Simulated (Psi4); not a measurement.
**H3Sb (stibane): MP2/def2-SVP (density fitting, core potential, density fitting for correlation)**

Aim: the energy change on altering one bond length of H3Sb (stibane) at MP2/def2-SVP (density fitting, core potential, density fitting for correlation), from 2 runs. 

The results are computed with Psi4 1.11.

**1. The molecule**

H3Sb: 4 atoms, total charge 0, spin state singlet. SMILES: `[SbH3]`. The shape is that of a PBE0-D4/def2-TZVP optimisation.

Bond lengths: Sb1–H2 1.707 Å, Sb1–H3 1.707 Å, Sb1–H4 1.707 Å. Angles: H2–Sb1–H3 91.4°, H2–Sb1–H4 91.4°, H3–Sb1–H4 91.4°.

**2. A single-point energy at MP2/def2-SVP (density fitting, core potential, density fitting for correlation)**

File job.in:

```
memory 1600 MB

molecule m {
  0 1
  Sb     0.456300    -0.309800    -0.464500
  H      0.843900     0.072200     1.153900
  H     -1.039100    -0.984400     0.008900
  H     -0.261000     1.221900    -0.698300
}

set basis def2-SVP
set reference rhf
set num_frozen_docc 4
set mp2_type df

result, w = energy('mp2', return_wfn=True)
```

The run is started by

```bash
$ psi4 job.in job.out -n 1
```

job.out:

```text
Psi4 1.11 release

    SCF Algorithm Type (re)set to DF.

   => Loading Basis Set <=

    Name: DEF2-SVP
    Role: ORBITAL
    Keyword: BASIS

    !!!  WARNING: ECP capability is in beta. Please check occupations closely.  !!!

         ---------------------------------------------------------
                                   SCF
                              RHF Reference
                        1 Threads,   1525 MiB Core
         ---------------------------------------------------------

  ==> Geometry <==

    Molecular point group: c1
    Full point group: C1

    Geometry (in Angstrom), charge = 0, multiplicity = 1:

       Center              X                  Y                   Z               Mass
    ------------   -----------------  -----------------  -----------------  -----------------
         SB           0.014842425017    -0.010076844468    -0.015109980649   120.903812000000
         H            0.402442425017     0.371923155532     1.603290019351     1.007825032230
         H           -1.480557574983    -0.684676844468     0.458290019351     1.007825032230
         H           -0.702457574983     1.521623155532    -0.248909980649     1.007825032230

  Running in c1 symmetry.

[... 90 lines left out ...]
   @DF-RHF iter SAD:  -238.63463419566079   -2.38635e+02   0.00000e+00
[... 1 line left out ...]
   @DF-RHF iter   2:  -240.96711573502458   -2.01548e-02   1.48782e-03 ADIIS/DIIS
[... 1 line left out ...]
   @DF-RHF iter   4:  -240.96907173240487   -2.89015e-04   5.73116e-05 DIIS
[... 1 line left out ...]
   @DF-RHF iter   6:  -240.96908424729557   -3.38900e-07   2.24145e-06 DIIS
[... 1 line left out ...]
   @DF-RHF iter   8:  -240.96908426585279   -8.49440e-10   9.66456e-08 DIIS
[... 1 line left out ...]
   @DF-RHF iter  10:  -240.96908426589422   -8.24230e-13   3.10014e-09 DIIS
[... 24 lines left out ...]
    Final Occupation by Irrep:
[... 9 lines left out ...]
    Nuclear Repulsion Energy =             22.0343088903042670
[... 1 line left out ...]
    Two-Electron Energy =                 202.1462825589269698
[... 15 lines left out ...]
 Dipole X            :          2.7939299           -2.7196881            0.0742418
[... 1 line left out ...]
 Dipole Z            :         -2.8443138            2.7687143           -0.0755996
[... 23 lines left out ...]
   => Auxiliary Basis Set <=

  Basis Set: (DEF2-SVP AUX)
    Blend: DEF2-SVP-RI
    Number of shells: 48
    Number of basis functions: 156
    Number of Cartesian functions: 190
    Spherical Harmonics?: true
    Max angular momentum: 4

	 --------------------------------------------------------
	                 NBF =    41, NAUX =   156
	 --------------------------------------------------------
	   CLASS    FOCC     OCC    AOCC    AVIR     VIR    FVIR
	   PAIRS       4      13       9      28      28       0
	 --------------------------------------------------------

	-----------------------------------------------------------
	 ==================> DF-MP2 Energies <====================
	-----------------------------------------------------------
	 Reference Energy          =    -240.9690842658942245 [Eh]
	 Singles Energy            =      -0.0000000000000000 [Eh]
	 Same-Spin Energy          =      -0.0250520195320073 [Eh]
	 Opposite-Spin Energy      =      -0.1079940874571515 [Eh]
	 Correlation Energy        =      -0.1330461069891588 [Eh]
	 Total Energy              =    -241.1021303728833800 [Eh]
	-----------------------------------------------------------
	 ================> DF-SCS-MP2 Energies <==================
	-----------------------------------------------------------
	 SCS Same-Spin Scale       =       0.3333333333333333 [-]
	 SCS Opposite-Spin Scale   =       1.2000000000000000 [-]
	 SCS Same-Spin Energy      =      -0.0083506731773358 [Eh]
	 SCS Opposite-Spin Energy  =      -0.1295929049485818 [Eh]
	 SCS Correlation Energy    =      -0.1379435781259176 [Eh]
	 SCS Total Energy          =    -241.1070278440201378 [Eh]
	-----------------------------------------------------------

	total time  =          0 seconds =       0.00 minutes

    Psi4 run time: 0:00:00.65
```

It took 1.5 s on 1 thread of Intel Xeon 6975P-C (Granite Rapids), shared host; peak memory 0.19 GiB.

**3. The distorted shape, same level**

File job.py:

```python
import psi4

psi4.set_memory('1600 MB')
psi4.set_num_threads(1)
psi4.set_output_file('h3sb.out', False)

mol = psi4.geometry("""
Sb     0.57967160    -0.71292753    -0.78831248
H      1.31212944     0.00894785     2.27002028
H     -1.96361442    -1.86024640     0.01681856
H     -0.77582895     2.18156598    -1.23013045
units au
""")

options = {'basis': 'def2-SVP', 'reference': 'rhf', 'num_frozen_docc': 4, 'mp2_type': 'df'}
psi4.set_options(options)

E = psi4.energy('mp2', molecule=mol)
print(f'mp2 energy: {E:.10f} Eh')
```

The run is started by

```bash
$ python job.py
```

h3sb.out (excerpt; [...] marks lines left out):

```text
[...]
    !!!  WARNING: ECP capability is in beta. Please check occupations closely.  !!!
[...]
  Running in c1 symmetry.
[...]
   @DF-RHF iter   2:  -240.95710214394791   -2.16860e-02   1.56931e-03 ADIIS/DIIS
[...]
   @DF-RHF iter  10:  -240.95912380195927   -2.55795e-13   1.81540e-09 DIIS
[...]
    Number of basis functions: 156
[...]
```

The script printed:

```text
mp2 energy: -241.0927917161 Eh
```

Wall time 1.6 s (1 thread of Intel Xeon 6975P-C (Granite Rapids), shared host); peak memory 0.19 GiB.

**4. What came out**

At MP2/def2-SVP (density fitting, core potential, density fitting for correlation), 4 core orbitals frozen:

| quantity | value |
| --- | --- |
| first shape: total energy | -241.10213 Eh |
| first shape: HOMO energy (Hartree–Fock orbitals) | -9.74 eV |
| first shape: LUMO energy (Hartree–Fock orbitals) | 2.99 eV |
| first shape: HOMO–LUMO gap (Hartree–Fock orbitals) | 12.74 eV |
| first shape: correlation energy (4 core orbitals frozen) | -133.0 mEh |
| distorted shape: total energy | -241.09279 Eh |
| distorted shape: HOMO energy (Hartree–Fock orbitals) | -9.68 eV |
| distorted shape: LUMO energy (Hartree–Fock orbitals) | 3.02 eV |
| distorted shape: HOMO–LUMO gap (Hartree–Fock orbitals) | 12.70 eV |
| distorted shape: correlation energy (4 core orbitals frozen) | -133.7 mEh |
| energy change with the Sb1–H3 bond shortened from 1.707 to 1.537 Å | 0.254 eV |

In words: With the Sb1–H3 bond shortened from 1.707 to 1.537 Å the energy rises by 0.25 eV (24.5 kJ/mol). The first shape isn't relaxed at this level, so the change isn't measured from a minimum.
